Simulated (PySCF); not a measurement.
# C3H7FOSi: core binding energies at several levels of theory, part 2 of 4

PySCF 2.14.0. Atoms count from 0.

### 5 X-ray photoelectron lines: PBE0, X2C

Job settings and geometry (Å):

```
{"job": {"kind": "xps", "xc": "PBE0"}, "charge": 0, "multiplicity": 1}
C      1.364407    -0.134416    -0.054260
C      0.239407     0.741737     0.439069
O     -0.325389     0.242546     1.671108
Si    -1.816698    -0.177319     0.992107
C     -1.015206     0.725517    -0.480946
F     -0.844870     0.075872    -1.675574
H      1.801795     0.277665    -0.975595
H      2.146090    -0.194546     0.716265
H      1.008933    -1.152212    -0.270637
H      0.608185     1.767150     0.618665
H     -2.050838    -1.641293     0.825672
H     -2.986128     0.443216     1.679667
H     -1.390288     1.742499    -0.683502
```

Level: delta-SCF UKS PBE0, pcX-2 on the ionised atom, pcseg-1 elsewhere, spin-free X2C.

Log:

```text
ground state, core basis on atom 0 (C), 154 functions
  cycle   1  E = -583.21658533  |g| = 7.22e-01
  cycle   2  E = -583.03839454  |g| = 1.21e+00
  cycle   3  E = -583.31512399  |g| = 1.11e-01
  cycle   4  E = -583.31716203  |g| = 5.22e-02
  cycle   5  E = -583.31766743  |g| = 1.06e-02
  cycle   6  E = -583.31768265  |g| = 3.86e-03
  cycle   7  E = -583.31768643  |g| = 3.04e-04
  E(ground) = -583.31783024 Eh
hole in C 1s of atom 0
  cycle   1  E = -572.10166984  |g| = 1.51e+00
  cycle   2  E = -571.79319580  |g| = 1.56e+00
  cycle   3  E = -572.62085907  |g| = 2.70e-01
  cycle   4  E = -572.63945561  |g| = 1.66e-01
  cycle   5  E = -572.64963763  |g| = 2.45e-02
  cycle   6  E = -572.64987064  |g| = 6.74e-03
  cycle   7  E = -572.64989418  |g| = 2.25e-03
  cycle   8  E = -572.64990097  |g| = 8.58e-04
  cycle   9  E = -572.64990019  |g| = 3.37e-04
  E(ion) = -572.64999319 Eh   <S^2> = 0.7626   hole on atom = 1.000   binding energy = 290.287 eV
ground state, core basis on atom 1 (C), 154 functions
  cycle   1  E = -583.32281588  |g| = 6.11e-02
  cycle   2  E = -583.32279452  |g| = 2.48e-02
  cycle   3  E = -583.32284313  |g| = 1.99e-02
  cycle   4  E = -583.32292979  |g| = 3.26e-03
  cycle   5  E = -583.32293000  |g| = 5.17e-04
  cycle   6  E = -583.32293015  |g| = 1.30e-04
  E(ground) = -583.32294554 Eh
hole in C 1s of atom 1
  cycle   1  E = -572.03480459  |g| = 1.52e+00
  cycle   2  E = -571.29094796  |g| = 1.94e+00
  cycle   3  E = -572.54249572  |g| = 3.74e-01
  cycle   4  E = -572.57633758  |g| = 2.26e-01
  cycle   5  E = -572.59432043  |g| = 3.96e-02
  cycle   6  E = -572.59495819  |g| = 1.17e-02
  cycle   7  E = -572.59501200  |g| = 3.78e-03
  cycle   8  E = -572.59502159  |g| = 1.81e-03
  cycle   9  E = -572.59502481  |g| = 8.96e-04
  cycle  10  E = -572.59502585  |g| = 1.70e-04
  E(ion) = -572.59497812 Eh   <S^2> = 0.7670   hole on atom = 1.000   binding energy = 291.923 eV
ground state, core basis on atom 2 (O), 154 functions
  cycle   1  E = -583.34991887  |g| = 9.45e-02
  cycle   2  E = -583.34957285  |g| = 5.81e-02
  cycle   3  E = -583.34976120  |g| = 4.91e-02
  cycle   4  E = -583.35016842  |g| = 3.89e-03
  cycle   5  E = -583.35017144  |g| = 7.72e-04
  cycle   6  E = -583.35017027  |g| = 1.29e-04
  E(ground) = -583.35017595 Eh
hole in O 1s of atom 2
  cycle   1  E = -562.78101920  |g| = 2.24e+00
  cycle   2  E = -562.41341403  |g| = 2.16e+00
  cycle   3  E = -563.57706700  |g| = 3.41e-01
  cycle   4  E = -563.60753663  |g| = 1.33e-01
  cycle   5  E = -563.61430943  |g| = 3.62e-02
  cycle   6  E = -563.61470474  |g| = 1.00e-02
  cycle   7  E = -563.61474567  |g| = 2.33e-03
  cycle   8  E = -563.61474778  |g| = 6.59e-04
  cycle   9  E = -563.61474823  |g| = 3.52e-04
  E(ion) = -563.61472835 Eh   <S^2> = 0.7591   hole on atom = 1.000   binding energy = 537.029 eV
ground state, core basis on atom 3 (Si), 165 functions
  cycle   1  E = -583.39084732  |g| = 2.17e-01
  cycle   2  E = -583.38982530  |g| = 1.02e-01
  cycle   3  E = -583.38963622  |g| = 1.04e-01
  cycle   4  E = -583.39163826  |g| = 8.10e-03
  cycle   5  E = -583.39164851  |g| = 1.17e-03
  cycle   6  E = -583.39164810  |g| = 2.36e-04
  E(ground) = -583.39165556 Eh
hole in Si 1s of atom 3
  cycle   1  E = -514.50832554  |g| = 4.38e+00
  cycle   2  E = -514.88316474  |g| = 1.94e+00
  cycle   3  E = -515.35602718  |g| = 7.03e-01
  cycle   4  E = -515.53407315  |g| = 3.44e-01
  cycle   5  E = -515.57497653  |g| = 1.06e-01
  cycle   6  E = -515.57980048  |g| = 2.36e-02
  cycle   7  E = -515.57999659  |g| = 7.46e-03
  cycle   8  E = -515.58001602  |g| = 1.94e-03
  cycle   9  E = -515.58001782  |g| = 5.24e-04
  cycle  10  E = -515.58001748  |g| = 1.52e-04
  E(ion) = -515.57999587 Eh   <S^2> = 0.7520   hole on atom = 1.000   binding energy = 1845.249 eV
hole in Si 2p of atom 3
  cycle   1  E = -579.11992780  |g| = 1.22e+00
  cycle   2  E = -579.13689794  |g| = 9.67e-01
  cycle   3  E = -579.40854726  |g| = 2.80e-01
  cycle   4  E = -579.43796242  |g| = 1.06e-01
  cycle   5  E = -579.44152995  |g| = 3.76e-02
  cycle   6  E = -579.44213537  |g| = 1.04e-02
  cycle   7  E = -579.44217787  |g| = 1.65e-03
  cycle   8  E = -579.44217998  |g| = 9.77e-04
  cycle   9  E = -579.44218011  |g| = 3.60e-04
  E(ion) = -579.44216406 Eh   <S^2> = 0.7538   hole on atom = 1.002   binding energy = 107.471 eV
  2p3/2 = 107.223 eV   2p1/2 = 107.841 eV
ground state, core basis on atom 4 (C), 154 functions
  cycle   1  E = -583.32394098  |g| = 6.30e-02
  cycle   2  E = -583.32384648  |g| = 3.65e-02
  cycle   3  E = -583.32396019  |g| = 2.81e-02
  cycle   4  E = -583.32410329  |g| = 3.42e-03
  cycle   5  E = -583.32410558  |g| = 8.08e-04
  cycle   6  E = -583.32410481  |g| = 1.68e-04
  E(ground) = -583.32390922 Eh
hole in C 1s of atom 4
  cycle   1  E = -572.02816553  |g| = 1.52e+00
  cycle   2  E = -570.59820487  |g| = 2.21e+00
  cycle   3  E = -572.46998329  |g| = 5.40e-01
  cycle   4  E = -572.54617860  |g| = 3.55e-01
  cycle   5  E = -572.59140154  |g| = 6.88e-02
  cycle   6  E = -572.59322702  |g| = 1.84e-02
  cycle   7  E = -572.59337931  |g| = 7.38e-03
  cycle   8  E = -572.59341462  |g| = 3.37e-03
  cycle   9  E = -572.59342314  |g| = 1.41e-03
  cycle  10  E = -572.59342401  |g| = 4.84e-04
  E(ion) = -572.59323945 Eh   <S^2> = 0.7662   hole on atom = 1.000   binding energy = 291.996 eV
ground state, core basis on atom 5 (F), 154 functions
  cycle   1  E = -583.36877972  |g| = 1.12e-01
  cycle   2  E = -583.36851331  |g| = 5.73e-02
  cycle   3  E = -583.36865961  |g| = 4.96e-02
  cycle   4  E = -583.36903210  |g| = 1.82e-03
  cycle   5  E = -583.36903258  |g| = 5.86e-04
  cycle   6  E = -583.36903379  |g| = 9.35e-05
  E(ground) = -583.36918767 Eh
hole in F 1s of atom 5
  cycle   1  E = -557.04686626  |g| = 2.60e+00
  cycle   2  E = -557.00123795  |g| = 2.10e+00
  cycle   3  E = -557.88336689  |g| = 4.29e-01
  cycle   4  E = -557.89565781  |g| = 3.76e-01
  cycle   5  E = -557.95203512  |g| = 5.16e-02
  cycle   6  E = -557.95294012  |g| = 1.91e-02
  cycle   7  E = -557.95310550  |g| = 2.75e-03
  cycle   8  E = -557.95310912  |g| = 7.23e-04
  cycle   9  E = -557.95310957  |g| = 3.04e-04
  E(ion) = -557.95318341 Eh   <S^2> = 0.7556   hole on atom = 1.000   binding energy = 691.605 eV
```

Wall time 70 s (1 thread of Arm Neoverse V1, shared host); peak memory 0.7 GiB.

The holes in one table. −ε is the ground-state orbital energy:

```csv
hole,stands for,environment,ΔSCF (eV; 2p as the shell's mean),−ε (eV),⟨S²⟩
C1s on C0,C0,methyl carbon,290.29,278.2,0.763
C1s on C1,C1,sp3 CH bonded to O,291.92,280.2,0.767
O1s on O2,O2,"oxygen bonded to C, Si, in a 4-membered ring",537.03,522.9,0.759
Si1s on Si3,Si3,"silicon bonded to C, O, 2 H, in a 4-membered ring",1845.25,1807.4,0.752
Si2p on Si3,Si3,"silicon bonded to C, O, 2 H, in a 4-membered ring",107.43,100.2,0.754
C1s on C4,C4,sp3 CH bonded to F and Si,292.00,280.4,0.766
F1s on F5,F5,fluorine on an sp3 carbon,691.60,674.5,0.756
```

With the spin-orbit splitting: Si3 2p3/2 107.22, 2p1/2 107.84 eV. The table gives each 2p level as the mean over the whole 2p shell (two parts 2p3/2, one part 2p1/2), which differs a little from the single hole in the log.

### 6 Core-electron binding energies: PBE, X2C

Same as in step 5 but for these lines:

```diff
@@ -1,2 +1,2 @@
-{"job": {"kind": "xps", "xc": "PBE0"}, "charge": 0, "multiplicity": 1}
+{"job": {"kind": "xps", "xc": "PBE"}, "charge": 0, "multiplicity": 1}
 C      1.364407    -0.134416    -0.054260
```

With the program's defaults for keys left out, this is: delta-SCF UKS PBE, pcX-2 on the ionised atom, pcseg-1 elsewhere, spin-free X2C.

Log:

```text
ground state, core basis on atom 0 (C), 154 functions
  cycle   1  E = -583.14762716  |g| = 8.09e-01
  cycle   2  E = -582.49794404  |g| = 1.93e+00
  cycle   3  E = -583.26424374  |g| = 2.70e-01
  cycle   4  E = -583.27791388  |g| = 1.13e-01
  cycle   5  E = -583.28023165  |g| = 3.06e-02
  cycle   6  E = -583.28038123  |g| = 1.27e-02
  cycle   7  E = -583.28041457  |g| = 1.77e-03
  cycle   8  E = -583.28041340  |g| = 7.61e-04
  cycle   9  E = -583.28041283  |g| = 1.30e-04
  E(ground) = -583.28062326 Eh
hole in C 1s of atom 0
  cycle   1  E = -572.07619341  |g| = 1.52e+00
  cycle   2  E = -571.13798960  |g| = 2.02e+00
  cycle   3  E = -572.55267021  |g| = 4.26e-01
  cycle   4  E = -572.55670768  |g| = 4.26e-01
  cycle   5  E = -572.62486142  |g| = 6.14e-02
  cycle   6  E = -572.62615428  |g| = 2.71e-02
  cycle   7  E = -572.62648112  |g| = 4.61e-03
  cycle   8  E = -572.62648760  |g| = 2.22e-03
  cycle   9  E = -572.62649010  |g| = 7.92e-04
  cycle  10  E = -572.62648963  |g| = 1.77e-04
  E(ion) = -572.62662197 Eh   <S^2> = 0.7603   hole on atom = 1.000   binding energy = 289.910 eV
ground state, core basis on atom 1 (C), 154 functions
  cycle   1  E = -583.28436089  |g| = 7.55e-02
  cycle   2  E = -583.28415469  |g| = 3.95e-02
  cycle   3  E = -583.28414083  |g| = 4.07e-02
  cycle   4  E = -583.28448889  |g| = 8.68e-03
  cycle   5  E = -583.28450450  |g| = 1.49e-03
  cycle   6  E = -583.28450454  |g| = 3.93e-04
  E(ground) = -583.28451767 Eh
hole in C 1s of atom 1
  cycle   1  E = -572.01157295  |g| = 1.53e+00
  cycle   2  E = -569.55121567  |g| = 2.70e+00
  cycle   3  E = -572.42702890  |g| = 5.68e-01
  cycle   4  E = -572.47278953  |g| = 5.24e-01
  cycle   5  E = -572.56594179  |g| = 1.32e-01
  cycle   6  E = -572.57263266  |g| = 3.45e-02
  cycle   7  E = -572.57308204  |g| = 1.46e-02
  cycle   8  E = -572.57315589  |g| = 3.61e-03
  cycle   9  E = -572.57316248  |g| = 1.35e-03
  cycle  10  E = -572.57316337  |g| = 5.10e-04
  cycle  11  E = -572.57316389  |g| = 1.85e-04
  E(ion) = -572.57309201 Eh   <S^2> = 0.7633   hole on atom = 1.000   binding energy = 291.473 eV
ground state, core basis on atom 2 (O), 154 functions
  cycle   1  E = -583.31130530  |g| = 1.18e-01
  cycle   2  E = -583.30988741  |g| = 9.94e-02
  cycle   3  E = -583.31013651  |g| = 9.31e-02
  cycle   4  E = -583.31163568  |g| = 8.28e-03
  cycle   5  E = -583.31165131  |g| = 2.00e-03
  cycle   6  E = -583.31165347  |g| = 4.46e-04
  E(ground) = -583.31169592 Eh
hole in O 1s of atom 2
  cycle   1  E = -562.75073924  |g| = 2.26e+00
  cycle   2  E = -561.61084125  |g| = 2.65e+00
  cycle   3  E = -563.45169723  |g| = 5.87e-01
  cycle   4  E = -563.51079184  |g| = 4.34e-01
  cycle   5  E = -563.58164755  |g| = 1.15e-01
  cycle   6  E = -563.58527524  |g| = 4.15e-02
  cycle   7  E = -563.58598051  |g| = 6.60e-03
  cycle   8  E = -563.58599866  |g| = 1.77e-03
  cycle   9  E = -563.58599919  |g| = 4.28e-04
  E(ion) = -563.58599475 Eh   <S^2> = 0.7573   hole on atom = 1.000   binding energy = 536.764 eV
ground state, core basis on atom 3 (Si), 165 functions
  cycle   1  E = -583.35356859  |g| = 2.75e-01
  cycle   2  E = -583.35095367  |g| = 1.41e-01
  cycle   3  E = -583.34676665  |g| = 2.02e-01
  cycle   4  E = -583.35439645  |g| = 2.09e-02
  cycle   5  E = -583.35447091  |g| = 4.50e-03
  cycle   6  E = -583.35447503  |g| = 1.20e-03
  cycle   7  E = -583.35447503  |g| = 3.15e-04
  E(ground) = -583.35449781 Eh
hole in Si 1s of atom 3
  cycle   1  E = -514.50713430  |g| = 4.42e+00
  cycle   2  E = -513.77891466  |g| = 2.63e+00
  cycle   3  E = -514.69668650  |g| = 1.27e+00
  cycle   4  E = -515.46459606  |g| = 5.77e-01
  cycle   5  E = -515.54035930  |g| = 3.30e-01
  cycle   6  E = -515.58468117  |g| = 9.79e-02
  cycle   7  E = -515.58815729  |g| = 3.62e-02
  cycle   8  E = -515.58854542  |g| = 1.44e-02
  cycle   9  E = -515.58863081  |g| = 3.35e-03
  cycle  10  E = -515.58863626  |g| = 7.99e-04
  cycle  11  E = -515.58863693  |g| = 3.12e-04
  E(ion) = -515.58862001 Eh   <S^2> = 0.7516   hole on atom = 1.000   binding energy = 1844.003 eV
hole in Si 2p of atom 3
  cycle   1  E = -579.09401157  |g| = 1.23e+00
  cycle   2  E = -578.52943649  |g| = 1.49e+00
  cycle   3  E = -579.28717326  |g| = 5.25e-01
  cycle   4  E = -579.40232584  |g| = 2.16e-01
  cycle   5  E = -579.41357327  |g| = 1.16e-01
  cycle   6  E = -579.41906266  |g| = 4.38e-02
  cycle   7  E = -579.41982962  |g| = 8.45e-03
  cycle   8  E = -579.41985266  |g| = 3.21e-03
  cycle   9  E = -579.41985742  |g| = 8.34e-04
  cycle  10  E = -579.41985803  |g| = 2.71e-04
  E(ion) = -579.41984748 Eh   <S^2> = 0.7525   hole on atom = 1.002   binding energy = 107.067 eV
  2p3/2 = 106.806 eV   2p1/2 = 107.432 eV
ground state, core basis on atom 4 (C), 154 functions
  cycle   1  E = -583.28564532  |g| = 7.98e-02
  cycle   2  E = -583.28501020  |g| = 6.93e-02
  cycle   3  E = -583.28547449  |g| = 5.06e-02
  cycle   4  E = -583.28591950  |g| = 9.81e-03
  cycle   5  E = -583.28594173  |g| = 3.04e-03
  cycle   6  E = -583.28594349  |g| = 4.52e-04
  E(ground) = -583.28567782 Eh
hole in C 1s of atom 4
  cycle   1  E = -572.00543597  |g| = 1.53e+00
  cycle   2  E = -568.11178320  |g| = 3.06e+00
  cycle   3  E = -572.02146796  |g| = 1.17e+00
  cycle   4  E = -572.46933630  |g| = 5.26e-01
  cycle   5  E = -572.56324847  |g| = 1.55e-01
  cycle   6  E = -572.57090855  |g| = 5.99e-02
  cycle   7  E = -572.57220128  |g| = 1.49e-02
  cycle   8  E = -572.57227500  |g| = 5.55e-03
  cycle   9  E = -572.57229100  |g| = 1.15e-03
  cycle  10  E = -572.57229097  |g| = 3.44e-04
  E(ion) = -572.57205396 Eh   <S^2> = 0.7629   hole on atom = 1.000   binding energy = 291.533 eV
ground state, core basis on atom 5 (F), 154 functions
  cycle   1  E = -583.33085509  |g| = 1.40e-01
  cycle   2  E = -583.32976963  |g| = 9.58e-02
  cycle   3  E = -583.32986387  |g| = 9.36e-02
  cycle   4  E = -583.33120872  |g| = 3.21e-03
  cycle   5  E = -583.33121083  |g| = 1.30e-03
  cycle   6  E = -583.33121017  |g| = 1.98e-04
  E(ground) = -583.33142789 Eh
hole in F 1s of atom 5
  cycle   1  E = -557.01464673  |g| = 2.61e+00
  cycle   2  E = -554.97215986  |g| = 2.91e+00
  cycle   3  E = -556.82015123  |g| = 1.51e+00
  cycle   4  E = -557.85004317  |g| = 4.78e-01
  cycle   5  E = -557.89009659  |g| = 2.87e-01
  cycle   6  E = -557.92174227  |g| = 8.11e-02
  cycle   7  E = -557.92449466  |g| = 8.46e-03
  cycle   8  E = -557.92452491  |g| = 3.30e-03
  cycle   9  E = -557.92453011  |g| = 9.57e-04
  cycle  10  E = -557.92453025  |g| = 2.02e-04
  E(ion) = -557.92463299 Eh   <S^2> = 0.7545   hole on atom = 1.000   binding energy = 691.354 eV
```

Wall time 37 s (1 thread of Arm Neoverse V1, shared host); peak memory 0.61 GiB.

The holes in one table. −ε is the ground-state orbital energy:

```csv
hole,stands for,environment,ΔSCF (eV; 2p as the shell's mean),−ε (eV),⟨S²⟩
C1s on C0,C0,methyl carbon,289.91,269.0,0.760
C1s on C1,C1,sp3 CH bonded to O,291.47,270.9,0.763
O1s on O2,O2,"oxygen bonded to C, Si, in a 4-membered ring",536.76,510.5,0.757
Si1s on Si3,Si3,"silicon bonded to C, O, 2 H, in a 4-membered ring",1844.00,1784.1,0.752
Si2p on Si3,Si3,"silicon bonded to C, O, 2 H, in a 4-membered ring",107.01,94.6,0.752
C1s on C4,C4,sp3 CH bonded to F and Si,291.53,271.1,0.763
F1s on F5,F5,fluorine on an sp3 carbon,691.35,660.5,0.755
```

With the spin-orbit splitting: Si3 2p3/2 106.81, 2p1/2 107.43 eV. The table gives each 2p level as the mean over the whole 2p shell (two parts 2p3/2, one part 2p1/2), which differs a little from the single hole in the log.

### 7 Core holes by ΔSCF: HF, X2C

Same as in step 6 but for these lines:

```diff
@@ -1,2 +1,2 @@
-{"job": {"kind": "xps", "xc": "PBE"}, "charge": 0, "multiplicity": 1}
+{"job": {"kind": "xps", "xc": "HF"}, "charge": 0, "multiplicity": 1}
 C      1.364407    -0.134416    -0.054260
```

With the program's defaults for keys left out, this is: delta-SCF UKS HF, pcX-2 on the ionised atom, pcseg-1 elsewhere, spin-free X2C.

Log:

```text
ground state, core basis on atom 0 (C), 154 functions
  cycle   1  E = -581.40530331  |g| = 7.49e-01
  cycle   2  E = -581.50158904  |g| = 4.83e-01
  cycle   3  E = -581.54548084  |g| = 7.18e-02
  cycle   4  E = -581.54722211  |g| = 1.78e-02
  cycle   5  E = -581.54731708  |g| = 5.60e-03
  cycle   6  E = -581.54732610  |g| = 1.46e-03
  cycle   7  E = -581.54732713  |g| = 5.43e-04
  cycle   8  E = -581.54732725  |g| = 1.40e-04
  E(ground) = -581.54732725 Eh
hole in C 1s of atom 0
  cycle   1  E = -570.31926394  |g| = 1.49e+00
  cycle   2  E = -570.68645437  |g| = 7.34e-01
  cycle   3  E = -570.86120777  |g| = 1.02e-01
  cycle   4  E = -570.86539994  |g| = 2.65e-02
  cycle   5  E = -570.86590646  |g| = 1.64e-02
  cycle   6  E = -570.86632619  |g| = 8.70e-03
  cycle   7  E = -570.86651542  |g| = 2.69e-03
  cycle   8  E = -570.86652958  |g| = 8.91e-04
  cycle   9  E = -570.86653078  |g| = 3.13e-04
  E(ion) = -570.86653078 Eh   <S^2> = 0.7847   hole on atom = 1.000   binding energy = 290.639 eV
ground state, core basis on atom 1 (C), 154 functions
  cycle   1  E = -581.55518005  |g| = 3.40e-02
  cycle   2  E = -581.55534463  |g| = 7.04e-03
  cycle   3  E = -581.55535544  |g| = 3.01e-03
  cycle   4  E = -581.55535767  |g| = 5.40e-04
  cycle   5  E = -581.55535778  |g| = 2.29e-04
  E(ground) = -581.55535778 Eh
hole in C 1s of atom 1
  cycle   1  E = -570.25104637  |g| = 1.50e+00
  cycle   2  E = -570.54880347  |g| = 8.91e-01
  cycle   3  E = -570.80294069  |g| = 1.50e-01
  cycle   4  E = -570.81170998  |g| = 4.62e-02
  cycle   5  E = -570.81285036  |g| = 2.06e-02
  cycle   6  E = -570.81352722  |g| = 1.33e-02
  cycle   7  E = -570.81408372  |g| = 6.31e-03
  cycle   8  E = -570.81421297  |g| = 2.74e-03
  cycle   9  E = -570.81423082  |g| = 1.45e-03
  cycle  10  E = -570.81423538  |g| = 7.97e-04
  cycle  11  E = -570.81423688  |g| = 3.19e-04
  E(ion) = -570.81423688 Eh   <S^2> = 0.8088   hole on atom = 1.000   binding energy = 292.281 eV
ground state, core basis on atom 2 (O), 154 functions
  cycle   1  E = -581.58372617  |g| = 4.07e-02
  cycle   2  E = -581.58389146  |g| = 1.14e-02
  cycle   3  E = -581.58391097  |g| = 6.14e-03
  cycle   4  E = -581.58391734  |g| = 6.53e-04
  cycle   5  E = -581.58391753  |g| = 2.64e-04
  E(ground) = -581.58391753 Eh
hole in O 1s of atom 2
  cycle   1  E = -561.02160055  |g| = 2.21e+00
  cycle   2  E = -561.52985969  |g| = 1.21e+00
  cycle   3  E = -561.84724264  |g| = 1.10e-01
  cycle   4  E = -561.85081723  |g| = 2.28e-02
  cycle   5  E = -561.85120227  |g| = 1.25e-02
  cycle   6  E = -561.85137346  |g| = 4.67e-03
  cycle   7  E = -561.85140487  |g| = 1.24e-03
  cycle   8  E = -561.85140691  |g| = 4.00e-04
  E(ion) = -561.85140691 Eh   <S^2> = 0.7706   hole on atom = 1.000   binding energy = 536.949 eV
ground state, core basis on atom 3 (Si), 165 functions
  cycle   1  E = -581.62337042  |g| = 8.52e-02
  cycle   2  E = -581.62378475  |g| = 3.22e-02
  cycle   3  E = -581.62393952  |g| = 1.23e-02
  cycle   4  E = -581.62396801  |g| = 9.49e-04
  cycle   5  E = -581.62396849  |g| = 3.64e-04
  E(ground) = -581.62396849 Eh
hole in Si 1s of atom 3
  cycle   1  E = -512.64887565  |g| = 4.32e+00
  cycle   2  E = -513.58760926  |g| = 1.01e+00
  cycle   3  E = -513.68727604  |g| = 1.16e-01
  cycle   4  E = -513.69095889  |g| = 5.02e-02
  cycle   5  E = -513.69192176  |g| = 9.51e-03
  cycle   6  E = -513.69199667  |g| = 4.02e-03
  cycle   7  E = -513.69202462  |g| = 2.11e-03
  cycle   8  E = -513.69203521  |g| = 1.19e-03
  cycle   9  E = -513.69203914  |g| = 6.26e-04
  cycle  10  E = -513.69204043  |g| = 2.66e-04
  E(ion) = -513.69204043 Eh   <S^2> = 0.7553   hole on atom = 1.000   binding energy = 1848.522 eV
hole in Si 2p of atom 3
  cycle   1  E = -577.36387185  |g| = 1.21e+00
  cycle   2  E = -577.64484661  |g| = 4.08e-01
  cycle   3  E = -577.67614775  |g| = 5.23e-02
  cycle   4  E = -577.67718225  |g| = 2.68e-02
  cycle   5  E = -577.67754582  |g| = 8.01e-03
  cycle   6  E = -577.67763154  |g| = 4.04e-03
  cycle   7  E = -577.67766676  |g| = 1.95e-03
  cycle   8  E = -577.67767549  |g| = 9.62e-04
  cycle   9  E = -577.67767765  |g| = 4.11e-04
  E(ion) = -577.67767765 Eh   <S^2> = 0.7600   hole on atom = 1.002   binding energy = 107.384 eV
  2p3/2 = 107.192 eV   2p1/2 = 107.787 eV
ground state, core basis on atom 4 (C), 154 functions
  cycle   1  E = -581.55589494  |g| = 3.66e-02
  cycle   2  E = -581.55611347  |g| = 8.21e-03
  cycle   3  E = -581.55612969  |g| = 4.62e-03
  cycle   4  E = -581.55613436  |g| = 8.49e-04
  cycle   5  E = -581.55613475  |g| = 3.47e-04
  E(ground) = -581.55613475 Eh
hole in C 1s of atom 4
  cycle   1  E = -570.24517269  |g| = 1.49e+00
  cycle   2  E = -570.56478723  |g| = 8.67e-01
  cycle   3  E = -570.80007346  |g| = 1.54e-01
  cycle   4  E = -570.80857355  |g| = 4.90e-02
  cycle   5  E = -570.80973344  |g| = 1.89e-02
  cycle   6  E = -570.81033487  |g| = 1.18e-02
  cycle   7  E = -570.81069699  |g| = 6.57e-03
  cycle   8  E = -570.81080267  |g| = 3.00e-03
  cycle   9  E = -570.81082354  |g| = 1.50e-03
  cycle  10  E = -570.81082802  |g| = 8.53e-04
  cycle  11  E = -570.81082974  |g| = 3.58e-04
  E(ion) = -570.81082974 Eh   <S^2> = 0.7999   hole on atom = 1.000   binding energy = 292.395 eV
ground state, core basis on atom 5 (F), 154 functions
  cycle   1  E = -581.60147662  |g| = 4.04e-02
  cycle   2  E = -581.60159424  |g| = 1.06e-02
  cycle   3  E = -581.60161081  |g| = 5.38e-03
  cycle   4  E = -581.60161545  |g| = 7.60e-04
  cycle   5  E = -581.60161577  |g| = 2.63e-04
  E(ground) = -581.60161577 Eh
hole in F 1s of atom 5
  cycle   1  E = -555.28871832  |g| = 2.56e+00
  cycle   2  E = -555.95773593  |g| = 1.17e+00
  cycle   3  E = -556.18425618  |g| = 8.67e-02
  cycle   4  E = -556.18627014  |g| = 2.27e-02
  cycle   5  E = -556.18652091  |g| = 1.23e-02
  cycle   6  E = -556.18661212  |g| = 4.00e-03
  cycle   7  E = -556.18662391  |g| = 1.42e-03
  cycle   8  E = -556.18662571  |g| = 5.34e-04
  cycle   9  E = -556.18662614  |g| = 1.95e-04
  E(ion) = -556.18662614 Eh   <S^2> = 0.7617   hole on atom = 1.000   binding energy = 691.577 eV
```

Wall time 44 s (1 thread of Arm Neoverse V1, shared host); peak memory 0.65 GiB.

Binding energies by hole, beside the orbital energy of the ground state; the difference holds orbital relaxation and, for a density functional, its self-interaction error:

```csv
hole,stands for,environment,ΔSCF (eV; 2p as the shell's mean),−ε (eV),⟨S²⟩
C1s on C0,C0,methyl carbon,290.64,305.5,0.785
C1s on C1,C1,sp3 CH bonded to O,292.28,307.6,0.809
O1s on O2,O2,"oxygen bonded to C, Si, in a 4-membered ring",536.95,559.5,0.771
Si1s on Si3,Si3,"silicon bonded to C, O, 2 H, in a 4-membered ring",1848.52,1876.9,0.755
Si2p on Si3,Si3,"silicon bonded to C, O, 2 H, in a 4-membered ring",107.39,115.9,0.760
C1s on C4,C4,sp3 CH bonded to F and Si,292.39,307.8,0.800
F1s on F5,F5,fluorine on an sp3 carbon,691.58,716.0,0.762
```

With the spin-orbit splitting: Si3 2p3/2 107.19, 2p1/2 107.79 eV. The table gives each 2p level as the mean over the whole 2p shell (two parts 2p3/2, one part 2p1/2), which differs a little from the single hole in the log.

(Part 2 of 4 ends here.)
